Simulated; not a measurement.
# LaP: the structure under pressure, part 4 of 4

The task, for LaP: follow the structure under pressure.

DFT PBEsol, scalar-relativistic, plane waves, PAW.

## Step 5: Relaxing cell and atoms: 35 GPa

input.yaml

```yaml
crystal:
  lattice:
    - [3.4881739767, 0.0, 0.0]
    - [0.0, 3.4881739767, 0.0]
    - [0.0, 0.0, 2.99982962]
  atoms:
    - { symbol: La, position: [0.0, 0.0, 0.0] }
    - { symbol: P, position: [0.5, 0.5, 0.5] }
scf:
  occupations: { method: gaussian, width: 0.05 }
output:
  forces: true
  stress: true
  eigenvalues: true
  write_density: true
  write_potential: true
  elf: true
  volumetric_format: npy
kpoints:
  mp_grid: { grid: [12, 12, 14] }
hamiltonian:
  xc: pbesol
relax:
  f_tol: 0.005
  max_steps: 60
  cell: { stress_tol: 0.03, p_target: 35.0 }
```

Launch:

```bash
> dft run input.yaml --threads 4 --pin off --max-ram 8192MiB --backend cpu --events-out ev --progress --plain --runs-dir out
```

The log of the run:

```text
Warning: RAYON_NUM_THREADS=4 ignored (pool sized by the plan → 4); use --threads N
Engine: dft, x86_64-unknown-linux-gnu
Pseudopotentials: kind: paw
Pseudopotential: La, paw, valence charge 11, recommended cutoff 420 eV (normal), La.paw
Pseudopotential: P, paw, valence charge 5, recommended cutoff 420 eV (normal), P.paw
Functional definition: PBEsol
  exchange = pbesol_x
  correlation = pbesol_c
Crystal: 2 atoms, lattice volume = 36.500 Å³
Basis set: ecut = 420 eV, 695 PW (Γ), exchange–correlation on 48×48×48 points (8 copies of the dense FFT grid, shifted against one another)
Bands: 12, of which v1, the nominal top of the filled ones, is band 8 counted from 1 (7 counted from 0)
Symmetry: 16 space group operations
Space group: P4/mmm (ITA 123), of the structure as read, at distance tolerance 3.3e-5 Å
k-points: 224 of 2016
Non-local potential: La, projectors of the file, l = 0: 3, l = 1: 2, l = 2: 2, l = 3: 3
Non-local potential: P, projectors of the file, l = 0: 2, l = 1: 2, l = 2: 2
PAW form: soft (Blöchl's): semilocal exchange-correlation on the pseudo side does not see the compensation charge
PAW frozen core: La, regenerated for the run's functional, and the local potential with it (the file was generated under x = pbe(κ = 0.804, μ = 0.2195149727645171), c = pbe(β = 0.06672455060314922))
PAW frozen core: P, regenerated for the run's functional, and the local potential with it (the file was generated under x = pbe(κ = 0.804, μ = 0.2195149727645171), c = pbe(β = 0.06672455060314922))
PAW one-centre angular grid: La, 590 points (default); XC on 64 Gauss nodes
PAW one-centre angular grid: P, 110 points (default); XC on 64 Gauss nodes
Initial density: superposition of atomic densities (neutral atoms: chi_scale 0, normalization atom), corrected by the library's trained network
Initial wavefunctions: pseudopotential atomic-orbital guess
Functional: x = pbesol(κ = 0.804, μ = 0.12345679012345678), c = pbesol(β = 0.046)
SCF iter   1: F=—  HF=-6903.123492 eV  |F-HF|=—  |Δ(HF+E_count)|=         —  Δρ=5.84e-3  dr2=9.41e-3  ethr=1.77e-3  ⟨swp⟩=4.9  Hψ=14822  notcnv=0
preconditioner: auto → none  [metal: Δε(μ)=0.040 eV  Ē_g=11.468 eV  σ=0.050 eV  W_gap=0.38  n_scr=6 (ndim 8)  ℏωp=23.0 eV  f_vac=0.000  D(μ)=0.51/eV (n_scr^D=0)  sad-step TF]
SCF iter   2: F=—  HF=-6903.121706 eV  |F-HF|=—  |Δ(HF+E_count)|=   1.79e-3  Δρ=3.23e-3  dr2=2.78e-3  ethr=5.88e-5  ⟨swp⟩=2.3  Hψ=6594  notcnv=0  defer=7
SCF iter   3: F=—  HF=-6903.121543 eV  |F-HF|=—  |Δ(HF+E_count)|=   1.63e-4  Δρ=1.14e-3  dr2=9.90e-4  ethr=1.74e-5  ⟨swp⟩=2.5  Hψ=4431  notcnv=0  defer=7
SCF iter   4: F=—  HF=-6903.121283 eV  |F-HF|=—  |Δ(HF+E_count)|=   2.60e-4  Δρ=1.82e-4  dr2=9.76e-6  ethr=6.19e-6  ⟨swp⟩=2.0  Hψ=4508  notcnv=0  defer=7
SCF iter   5: F=—  HF=-6903.121291 eV  |F-HF|=—  |Δ(HF+E_count)|=   8.17e-6  Δρ=3.47e-5  dr2=1.85e-7  ethr=6.10e-8  ⟨swp⟩=2.1  Hψ=3762  notcnv=0  defer=7
SCF iter   6: F=-6903.121291 eV  HF=-6903.121291 eV  |F-HF|=8.60e-10  |Δ(HF+E_count)|=   6.93e-8  Δρ=5.91e-6  dr2=5.45e-9  ethr=6.25e-10  ⟨swp⟩=9.1  Hψ=18610  notcnv=0
SCF 1 converged in 6 iterations: F = -6903.121291 eV  dr2 = 5.45e-9
relax step   1: F+E_penalty+E_count = -6903.12129094 eV  Δ(F+E_penalty+E_count) = +0.000e0 eV  max|allowed force component| = 1.528e-30 eV/Å  Δτ_max = 0.0000 Å  P = +27.165 GPa  Ω = 36.500 Å³  (6 SCF iters, dr2 threshold 1.00e-7 eV, accepted)
Crystal: 2 atoms, lattice volume = 31.852 Å³
Basis set: ecut = 420 eV, 633 PW (Γ), exchange–correlation on 48×48×48 points (8 copies of the dense FFT grid, shifted against one another)
Initial density: handed on by an earlier stage of this run
Initial wavefunctions: those handed on with the density
iter 1 solved again at ethr=9.23e-5 eV; its pass at ethr=3.10e-3 eV (dr2=1.48e-2 eV) is discarded
SCF iter   1: F=—  HF=-6901.946820 eV  |F-HF|=—  |Δ(HF+E_count)|=         —  Δρ=6.38e-3  dr2=1.48e-2  ethr=9.23e-5  ⟨swp⟩=2.0  Hψ=25404  notcnv=0
preconditioner: auto → none  [metal: Δε(μ)=0.008 eV  Ē_g=11.851 eV  σ=0.050 eV  W_gap=0.09  n_scr=6 (ndim 8)  ℏωp=24.6 eV  f_vac=0.000  D(μ)=0.71/eV (n_scr^D=4)]
SCF iter   2: F=—  HF=-6901.939648 eV  |F-HF|=—  |Δ(HF+E_count)|=   7.17e-3  Δρ=2.27e-3  dr2=1.18e-3  ethr=9.23e-5  ⟨swp⟩=2.4  Hψ=4737  notcnv=0
SCF iter   3: F=—  HF=-6901.938851 eV  |F-HF|=—  |Δ(HF+E_count)|=   7.97e-4  Δρ=9.54e-4  dr2=4.78e-4  ethr=7.39e-6  ⟨swp⟩=2.3  Hψ=5107  notcnv=0
SCF iter   4: F=—  HF=-6901.938639 eV  |F-HF|=—  |Δ(HF+E_count)|=   2.12e-4  Δρ=3.36e-4  dr2=3.32e-5  ethr=2.98e-6  ⟨swp⟩=2.2  Hψ=4671  notcnv=0
SCF iter   5: F=—  HF=-6901.938618 eV  |F-HF|=—  |Δ(HF+E_count)|=   2.09e-5  Δρ=5.28e-5  dr2=5.64e-7  ethr=2.07e-7  ⟨swp⟩=2.2  Hψ=3768  notcnv=0
SCF iter   6: F=-6901.938618 eV  HF=-6901.938618 eV  |F-HF|=1.82e-9  |Δ(HF+E_count)|=   2.51e-7  Δρ=5.69e-6  dr2=3.67e-9  ethr=1.25e-9  ⟨swp⟩=10.0  Hψ=20906  notcnv=0
SCF 2 converged in 6 iterations: F = -6901.938618 eV  dr2 = 3.67e-9
  Residual-converged pass: ⟨swp⟩=1.0  Hψ=3591  notcnv=0  max |occ|·‖R‖ = 7.0e-9 eV (tolerance 1.0e-8 eV)  dr2=3.67e-9  dr2_onsite=1.05e-9  max |Δocc| = 3.2e-10
relax step   2: F+E_penalty+E_count = -6901.93861801 eV  Δ(F+E_penalty+E_count) = +1.183e0 eV  max|allowed force component| = 2.958e-31 eV/Å  Δτ_max = 0.0000 Å  P = +57.189 GPa  Ω = 31.852 Å³  energy of the carried Pulay correction = +5.638e-4 eV  (6 SCF iters, dr2 threshold 2.00e-7 eV, rejected (line search))
Crystal: 2 atoms, lattice volume = 35.145 Å³
Basis set: ecut = 420 eV, 693 PW (Γ), exchange–correlation on 48×48×48 points (8 copies of the dense FFT grid, shifted against one another)
iter 1 solved again at ethr=3.43e-5 eV; its pass at ethr=3.10e-3 eV (dr2=5.49e-3 eV) is discarded
SCF iter   1: F=—  HF=-6902.866714 eV  |F-HF|=—  |Δ(HF+E_count)|=         —  Δρ=4.06e-3  dr2=5.60e-3  ethr=3.43e-5  ⟨swp⟩=1.2  Hψ=25299  notcnv=0
preconditioner: auto → none  [metal: Δε(μ)=0.018 eV  Ē_g=11.571 eV  σ=0.050 eV  W_gap=0.20  n_scr=6 (ndim 8)  ℏωp=23.4 eV  f_vac=0.000  D(μ)=0.92/eV (n_scr^D=6)]
SCF iter   2: F=—  HF=-6902.863719 eV  |F-HF|=—  |Δ(HF+E_count)|=   3.00e-3  Δρ=1.39e-3  dr2=3.61e-4  ethr=3.43e-5  ⟨swp⟩=2.9  Hψ=5225  notcnv=0
SCF iter   3: F=—  HF=-6902.863245 eV  |F-HF|=—  |Δ(HF+E_count)|=   4.74e-4  Δρ=4.67e-4  dr2=9.64e-5  ethr=2.26e-6  ⟨swp⟩=2.0  Hψ=4638  notcnv=0
SCF iter   4: F=—  HF=-6902.863228 eV  |F-HF|=—  |Δ(HF+E_count)|=   1.78e-5  Δρ=2.89e-4  dr2=6.91e-5  ethr=6.02e-7  ⟨swp⟩=2.2  Hψ=4195  notcnv=0
SCF iter   5: F=—  HF=-6902.863208 eV  |F-HF|=—  |Δ(HF+E_count)|=   1.92e-5  Δρ=3.23e-5  dr2=2.21e-7  ethr=4.32e-7  ⟨swp⟩=2.1  Hψ=3577  notcnv=0
SCF iter   6: F=—  HF=-6902.863208 eV  |F-HF|=—  |Δ(HF+E_count)|=   9.77e-8  Δρ=5.18e-6  dr2=4.55e-9  ethr=1.38e-9  ⟨swp⟩=2.2  Hψ=4390  notcnv=0
SCF iter   7: F=—  HF=-6902.863208 eV  |F-HF|=—  |Δ(HF+E_count)|=   1.20e-9  Δρ=5.70e-7  dr2=7.48e-11  ethr=2.84e-11  ⟨swp⟩=2.3  Hψ=3919  notcnv=0
SCF iter   8: F=-6902.863208 eV  HF=-6902.863208 eV  |F-HF|=0.00e0  |Δ(HF+E_count)|=  9.09e-12  Δρ=6.50e-8  dr2=8.07e-13  ethr=1.00e-12  ⟨swp⟩=6.2  Hψ=11618  notcnv=0
the search or the solves at the SCF's close seem to have found levels that the self-consistency loop had missed (the run counts 1). By its estimate they hold under 1e-12 electrons; where the run keeps them, the occupations were computed again with them
SCF 3 converged in 8 iterations: F = -6902.863208 eV  dr2 = 8.07e-13
relax step   3: F+E_penalty+E_count = -6902.86320828 eV  Δ(F+E_penalty+E_count) = +2.581e-1 eV  max|allowed force component| = 2.219e-30 eV/Å  Δτ_max = 0.0000 Å  P = +34.222 GPa  Ω = 35.145 Å³  energy of the carried Pulay correction = +1.532e-4 eV  (8 SCF iters, accepted)
Crystal: 2 atoms, lattice volume = 35.006 Å³
Basis set: ecut = 420 eV, 685 PW (Γ), exchange–correlation on 48×48×48 points (8 copies of the dense FFT grid, shifted against one another)
iter 1 solved again at ethr=2.20e-6 eV; its pass at ethr=3.10e-3 eV (dr2=3.52e-4 eV) is discarded
SCF iter   1: F=—  HF=-6902.833315 eV  |F-HF|=—  |Δ(HF+E_count)|=         —  Δρ=7.08e-4  dr2=3.59e-4  ethr=2.20e-6  ⟨swp⟩=2.4  Hψ=24018  notcnv=0
preconditioner: auto → none  [metal: Δε(μ)=0.024 eV  Ē_g=11.608 eV  σ=0.050 eV  W_gap=0.25  n_scr=6 (ndim 8)  ℏωp=23.5 eV  f_vac=0.000  D(μ)=0.92/eV (n_scr^D=6)]
SCF iter   2: F=—  HF=-6902.833248 eV  |F-HF|=—  |Δ(HF+E_count)|=   6.68e-5  Δρ=4.07e-4  dr2=1.24e-4  ethr=2.20e-6  ⟨swp⟩=2.2  Hψ=3991  notcnv=0
SCF iter   3: F=—  HF=-6902.833223 eV  |F-HF|=—  |Δ(HF+E_count)|=   2.51e-5  Δρ=1.13e-4  dr2=3.59e-6  ethr=7.77e-7  ⟨swp⟩=2.0  Hψ=3607  notcnv=0
SCF iter   4: F=-6902.833222 eV  HF=-6902.833222 eV  |F-HF|=4.07e-8  |Δ(HF+E_count)|=   8.91e-7  Δρ=3.59e-5  dr2=1.99e-7  ethr=1.25e-9  ⟨swp⟩=7.8  Hψ=19053  notcnv=0
SCF 4 converged in 4 iterations: F = -6902.833222 eV  dr2 = 1.99e-7
relax step   4: F+E_penalty+E_count = -6902.83322174 eV  Δ(F+E_penalty+E_count) = +2.999e-2 eV  max|allowed force component| = 1.114e-29 eV/Å  Δτ_max = 0.0000 Å  P = +35.085 GPa  Ω = 35.006 Å³  energy of the carried Pulay correction = +1.710e-4 eV  (4 SCF iters, dr2 threshold 2.00e-7 eV, accepted)
Crystal: 2 atoms, lattice volume = 35.016 Å³
iter 1 solved again at ethr=2.82e-7 eV; its pass at ethr=3.10e-3 eV (dr2=4.52e-5 eV) is discarded
SCF iter   1: F=—  HF=-6902.835374 eV  |F-HF|=—  |Δ(HF+E_count)|=         —  Δρ=2.48e-4  dr2=4.65e-5  ethr=2.82e-7  ⟨swp⟩=2.4  Hψ=23336  notcnv=0
preconditioner: auto → none  [metal: Δε(μ)=0.014 eV  Ē_g=11.596 eV  σ=0.050 eV  W_gap=0.15  n_scr=6 (ndim 8)  ℏωp=23.5 eV  f_vac=0.000  D(μ)=0.97/eV (n_scr^D=6)]
SCF iter   2: F=—  HF=-6902.835372 eV  |F-HF|=—  |Δ(HF+E_count)|=   1.53e-6  Δρ=1.43e-4  dr2=1.62e-5  ethr=2.82e-7  ⟨swp⟩=2.2  Hψ=3871  notcnv=0
SCF iter   3: F=—  HF=-6902.835368 eV  |F-HF|=—  |Δ(HF+E_count)|=   4.23e-6  Δρ=2.83e-5  dr2=3.22e-7  ethr=1.01e-7  ⟨swp⟩=2.0  Hψ=3595  notcnv=0
SCF iter   4: F=-6902.835368 eV  HF=-6902.835368 eV  |F-HF|=2.92e-9  |Δ(HF+E_count)|=   8.64e-8  Δρ=8.93e-6  dr2=1.34e-8  ethr=4.89e-10  ⟨swp⟩=9.2  Hψ=19547  notcnv=0
SCF 5 converged in 4 iterations: F = -6902.835368 eV  dr2 = 1.34e-8
relax step   5: F+E_penalty+E_count = -6902.83536814 eV  Δ(F+E_penalty+E_count) = -2.146e-3 eV  max|allowed force component| = 3.944e-30 eV/Å  Δτ_max = 0.0000 Å  P = +35.009 GPa  Ω = 35.016 Å³  energy of the carried Pulay correction = +1.694e-4 eV  (4 SCF iters, dr2 threshold 7.82e-8 eV, accepted)
Basis set: ecut = 420 eV, 685 PW (Γ), exchange–correlation on 48×48×40 points (8 copies of the dense FFT grid, shifted against one another)
Initial wavefunctions: pseudopotential atomic-orbital guess (no wavefunctions were taken with the density)
iter 1 solved again at ethr=3.79e-8 eV; its pass at ethr=3.10e-3 eV (dr2=6.06e-6 eV) is discarded
SCF iter   1: F=—  HF=-6902.835211 eV  |F-HF|=—  |Δ(HF+E_count)|=         —  Δρ=2.75e-5  dr2=3.79e-8  ethr=3.79e-8  ⟨swp⟩=3.0  Hψ=22767  notcnv=0
preconditioner: auto → none  [metal: Δε(μ)=0.014 eV  Ē_g=11.597 eV  σ=0.050 eV  W_gap=0.16  n_scr=6 (ndim 8)  ℏωp=23.5 eV  f_vac=0.000  D(μ)=0.96/eV (n_scr^D=6)]
SCF iter   2: F=—  HF=-6902.835222 eV  |F-HF|=—  |Δ(HF+E_count)|=   1.10e-5  Δρ=1.36e-5  dr2=9.01e-9  ethr=2.37e-10  ⟨swp⟩=2.1  Hψ=4481  notcnv=0
SCF iter   3: F=—  HF=-6902.835222 eV  |F-HF|=—  |Δ(HF+E_count)|=   2.54e-8  Δρ=3.57e-6  dr2=8.83e-9  ethr=5.63e-11  ⟨swp⟩=2.5  Hψ=4212  notcnv=0
SCF iter   4: F=—  HF=-6902.835222 eV  |F-HF|=—  |Δ(HF+E_count)|=   2.04e-9  Δρ=4.19e-7  dr2=2.54e-11  ethr=5.52e-11  ⟨swp⟩=2.1  Hψ=3608  notcnv=0
SCF iter   5: F=-6902.835222 eV  HF=-6902.835222 eV  |F-HF|=7.28e-12  |Δ(HF+E_count)|=  6.37e-12  Δρ=1.78e-7  dr2=2.97e-12  ethr=1.00e-12  ⟨swp⟩=5.8  Hψ=11025  notcnv=0
SCF 6 converged in 5 iterations: F = -6902.835222 eV  dr2 = 2.97e-12
relax step   6: F+E_penalty+E_count = -6902.83522222 eV  Δ(F+E_penalty+E_count) = +1.459e-4 eV  max|allowed force component| = 1.065e-29 eV/Å  Δτ_max = 0.0000 Å  P = +35.005 GPa  Ω = 35.016 Å³  stress off target by 1.26e-2 GPa  SCF on the basis re-selected at this cell (its energy is not comparable with the rows above)  (5 SCF iters)
basis re-selected at this cell: Δ(F+E_penalty+E_count) = +1.459e-4 eV, ΔP = -0.003 GPa vs the last step (what re-selecting the basis moved, of the pressure what is left beyond the Pulay correction that the steps carried, after the strain that the cell walked since its last selection, with what the two solves' SCF thresholds leave and, on support functions, any second-order correction that the steps lacked; it is no measure of the basis error at this ecutwfc). The dense FFT grid was sized anew with the basis: this SCF ran on 24×24×20 points, the steps before it on 24×24×24, so part of this shift can come from that change (see relax.cell in the input reference). This SCF's stress stands 1.26e-2 GPa from its target on what of the cell is left free (relax.cell.stress_tol is 3.00e-2 GPa) and its largest allowed force component is 1.06e-29 eV/Å (relax.f_tol is 5.00e-3 eV/Å): within both
SCF converged after 5 iterations
Free energy (F): -6902.835222 eV
Harris-Foulkes:  -6902.835222 eV  (|F-HF|=7.28e-12)
Internal energy: -6902.834021 eV  (E = F + TS)
E sigma→0 (E₀):  -6902.834622 eV
Entropy (-TS):   -0.001201 eV (-0.600 meV/atom)
Fermi energy:    16.626175 eV
--- Per-component energies (eV) ---
  E_band       = 70.030152
  E_kinetic    = 279.133745
  E_local      = -192.536792  (includes V_loc(G=0)·N_el)
  E_nonlocal   = 134.037633
  E_hartree    = 70.469441
  E_xc         = -206.526080
  E_vxc        = -217.414111  (∫ρ·V_xc dr)
  E_paw        = -5884.668549  (= ΣΔE_a)
  E_vpaw       = -74.129205  (= ΣTr[D̂ρ^β])
  E_aug_tail   = 0.000002  (compensation charges beyond the density's cutoff)
  E_ewald      = -1102.959027
  E_core_change = 0.215606  (= ΣΔE_core)
  E_smearing   = -0.001201  (= −TS)
  E_closure    = -0.000000  (closes the sum)
  Σ components = -6902.835222   (vs F -6902.835222, Δ=0.00e0)
--- Forces (eV/Å), atoms counted from 1 ---
  atom   1  La     0.00000000     0.00000000     0.00000000
  atom   2  P     -0.00000000    -0.00000000     0.00000000
  max |Σ_I F_I| component: 1.03e-29 eV/Å
--- Stress (GPa, compression-positive) ---
       35.001573      -0.000000       0.000000
       -0.000000      35.001573       0.000000
        0.000000       0.000000      35.012578
  P = ⅓ Tr σ = 35.0052 GPa (350.052 kbar)
--- Band table (eV; the first three rows and the last of 224) ---
  k-point 0: bands = ["-15.8066", "1.0008", "1.0008", "2.7194", "4.9790", "14.1763", "14.9928", "16.2983", "16.2983", "18.3823", "19.2985", "19.2985"]
  k-point 1: bands = ["-15.7697", "1.0360", "1.0360", "2.3181", "5.1780", "14.2472", "15.2930", "16.2408", "16.2408", "18.0605", "19.2747", "19.2747"]
  k-point 2: bands = ["-15.6639", "1.1365", "1.1365", "1.4081", "5.5948", "14.4586", "15.6428", "16.0455", "16.0455", "17.6952", "19.2233", "19.2233"]
  k-point 223: bands = ["-14.5929", "-1.2691", "0.4778", "0.4778", "8.0394", "10.4854", "10.7432", "10.7432", "19.5144", "19.8631", "19.8631", "20.0514"]
--- Relaxed structure (5 steps of the walk, 4 accepted, 1 SCFs on fresh bases) ---
  F+E_penalty+E_count = -6902.83522222 eV   max|allowed force component| = 1.065e-29 eV/Å   (the final SCF, on the basis selected at the relaxed cell)
  cell:  # Å, volume = 35.0156 Å³
    - [3.452474822318235, -2.0252299216276155e-34, 0.0]
    - [-2.0252299216276155e-34, 3.452474822318235, 0.0]
    - [0.0, 0.0, 2.9376494334367127]
  atoms:
    - { symbol: La, position: [-6.470288376252344e-37, 8.896646517346974e-37, 0.0] }
    - { symbol: P, position: [0.5000000000000001, 0.5000000000000001, 0.5] }
```

It took 9.1 s on 4 threads of Intel Xeon Platinum 8488C (Sapphire Rapids), shared host; peak memory 0.5 GiB.

Step by step:

```csv
step,energy from step 1 (eV/cell),largest force component (eV/Å),pressure (GPa),volume (Å³)
1,0.0000,0.0000,27.16,36.50
2,1.1827,0.0000,57.19,31.85
3,0.2581,0.0000,34.22,35.15
4,0.2881,0.0000,35.08,35.01
5,0.2859,0.0000,35.01,35.02
6,0.2861,0.0000,35.01,35.02
```

Step 1 is the start. Step 6 repeats the geometry before it on a plane-wave basis chosen anew for that cell, so its energy need not be comparable with the rows above. Step 2 was tried and not accepted.

«Before» is this run's own start.

|  | before | after | change |
| --- | --- | --- | --- |
| a (Å) | 3.488 | 3.452 | -1.0 % |
| b (Å) | 3.488 | 3.452 | -1.0 % |
| c (Å) | 3.000 | 2.938 | -2.1 % |
| volume (Å³/atom) | 18.25 | 17.51 | -4.1 % |
| shortest distance (Å) | 2.887 | 2.849 | -1.3 % |
| space group (0.01 Å) | P4/mmm | P4/mmm | same |

The run keeps the 16 symmetry operations of the start, so it could not have lowered the symmetry.

## Step 6: Results

This closing draws on all 4 parts.

```
step  volume (Å³/atom)  pressure (GPa)  energy above the lowest (meV/atom)  gap on the mesh (eV)   time
   2             18.47            25.0                                 0.1                  0.00   10 s
   3             18.47            25.0                                 0.0                  0.00  9.4 s
   4             17.51            35.0                               179.2                  0.00    8 s
   5             17.51            35.0                               179.1                  0.00  9.1 s
```

In words: From 25 to 35 GPa the volume falls by 5.2 %; both ends are metals on the mesh. The space group stays P4/mmm, which the runs' symmetry holds. The runs treat La without spin-orbit coupling.
